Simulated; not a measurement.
# RbCaH3: a line through an energy map

An exercise on one series of results from a longer session: the logs are not shown, and one member is left open.

Program: an electronic-structure code. Level of theory: DFT PBE, scalar-relativistic, plane waves, PAW. These are calculated values, not measurements.

17 further runs of the same task are left out: 17 set aside as unsound or not needed.

## Starting point

It takes space group Pm-3m (No. 221, cubic). The conventional cell has a = 4.540 Å, b = 4.540 Å, c = 4.540 Å, α = 90.00°, β = 90.00°, γ = 90.00°. Rb (site symmetry m-3m) has 12 H at 3.21 Å as nearest neighbours. Ca (site symmetry m-3m) is surrounded by 6 H at 2.27 Å. H (site symmetry 4/mmm) is surrounded by 2 Ca at 2.27 Å and 4 Rb at 3.21 Å.

As a file:

```
CELL_PARAMETERS angstrom
4.54030 0.00000 0.00000
0.00000 4.54030 0.00000
0.00000 0.00000 4.54030
ATOMIC_POSITIONS crystal
Rb 0.00000 0.00000 0.00000
Ca 0.50000 0.50000 0.50000
H 0.00000 0.50000 0.50000
H 0.50000 0.00000 0.50000
H 0.50000 0.50000 0.00000
```

It is the result of an earlier relaxation at this level (volume 18.72 Å³/atom; gap on the mesh: 3.28 eV).

## What is varied

The energy is mapped over volume and the cell's shape.

First coordinate, volume per atom: 7 values from 16.47 to 20.96 Å³. Second coordinate, c/a of the conventional cell: 7 values from 0.886 to 1.128.

Nothing else is relaxed (symmetry fixes all fractional coordinates). Energies count from the relaxed crystal. Points are written as (first, second).

The first run:

Contents of input.yaml:

```yaml
crystal:
  lattice:
    - [4.5356575981, 0.0, 0.0]
    - [0.0, 4.5356575981, 0.0]
    - [0.0, 0.0, 4.1855048315]
  atoms:
    - { symbol: Rb, position: [0.0, 0.0, 0.0] }
    - { symbol: Ca, position: [0.5, 0.5, 0.5] }
    - { symbol: H, position: [0.0, 0.5, 0.5] }
    - { symbol: H, position: [0.5, 0.0, 0.5] }
    - { symbol: H, position: [0.5, 0.5, 0.0] }
basis:
  ecutwfc: 520.0
kpoints:
  mp_grid: { grid: [6, 6, 6] }
hamiltonian:
  xc: pbe
scf:
  occupations: { method: gaussian, width: 0.05 }
output:
  forces: true
  stress: true
  eigenvalues: true
  write_density: true
  write_potential: true
  elf: true
  volumetric_format: npy
```

On the command line:

```bash
> dft run input.yaml --threads 1 --pin off --max-ram 2048MiB --backend cpu --events-out ev --progress --plain --runs-dir out
```

Among the steps run: Grid point (17.22 Å³, 0.923); Grid point (17.97 Å³, 0.923); The run at (18.72 Å³, 0.923); Grid point (19.47 Å³, 0.923); Point (20.96 Å³, 0.923).

One of the session's tables, all rows but one given; the rest of the session is left out.

```
volume per atom (Å³)  energy (meV/atom)  slope (meV/atom per Å³)  pressure (GPa)  band gap on the k-mesh (eV)
               16.47               38.5                    −25.9             4.2                        3.087
               17.22               22.9                    −16.1             2.6                        3.147
               17.97               14.0                     −7.9             1.3                        3.190
               18.72                  ?                        ?               ?                            ?
               19.47               11.9                      4.4            −0.7                        3.227
               20.22               17.0                      9.0            −1.4                        3.229
               20.96               25.2                     12.9            −2.1                        3.190
```

Q: Estimate the row for volume per atom (Å³) = 18.72 from the others.

Worked estimate for «energy (meV/atom)». A straight line through the neighbours (17.97, 14.0) and (19.47, 11.9) gives 14.0 + (11.9 − 14.0) × (18.72 − 17.97) / (19.47 − 17.97) = 12.9; a parabola fitted to 4 rows on both sides gives 10.6.

The run gave: energy (meV/atom): 10.6; slope (meV/atom per Å³): −1.2; pressure (GPa): 0.2; band gap on the k-mesh (eV): 3.214. In «energy (meV/atom)» the line misses by +2.3 and the parabola by 0.0.

Energies count from the relaxed crystal. Rows without a step come from runs not printed here or follow by symmetry. Slopes come from the forces (and the stress, where the cell changes), not from differences of energies.

The lowest point of the line is at 18.72 Å³, 10.6 meV/atom from the zero. A fit to energies and slopes at the lowest point and its two neighbours puts the minimum at 18.869 Å³, with a curvature of about 7.9 meV/atom per (Å³)². V·d²E/dV² there is about 24 GPa, a bulk modulus under this line's constraint. The well is lopsided: two grid steps out, the energy rises by 12.2 meV/atom towards smaller values and 6.3 meV/atom towards larger ones. The highest point computed, at 16.47 Å³, lies 27.8 meV/atom above the lowest. This is one cut through a surface in two coordinates; the map's lowest point lies off it.

Cost: 7 timed runs behind this (inputs of 5 atoms) took 5.2 s to 4.6 min of wall time each (median 6.6 s), on one thread of Arm Neoverse V1. Of these: PBE single point (5 runs), 5.2 to 9.5 s each; PBE cell relaxation, 9.9 s. The times give a sense of scale, and aren't a controlled comparison. The hosts were shared, and the program was a development build.
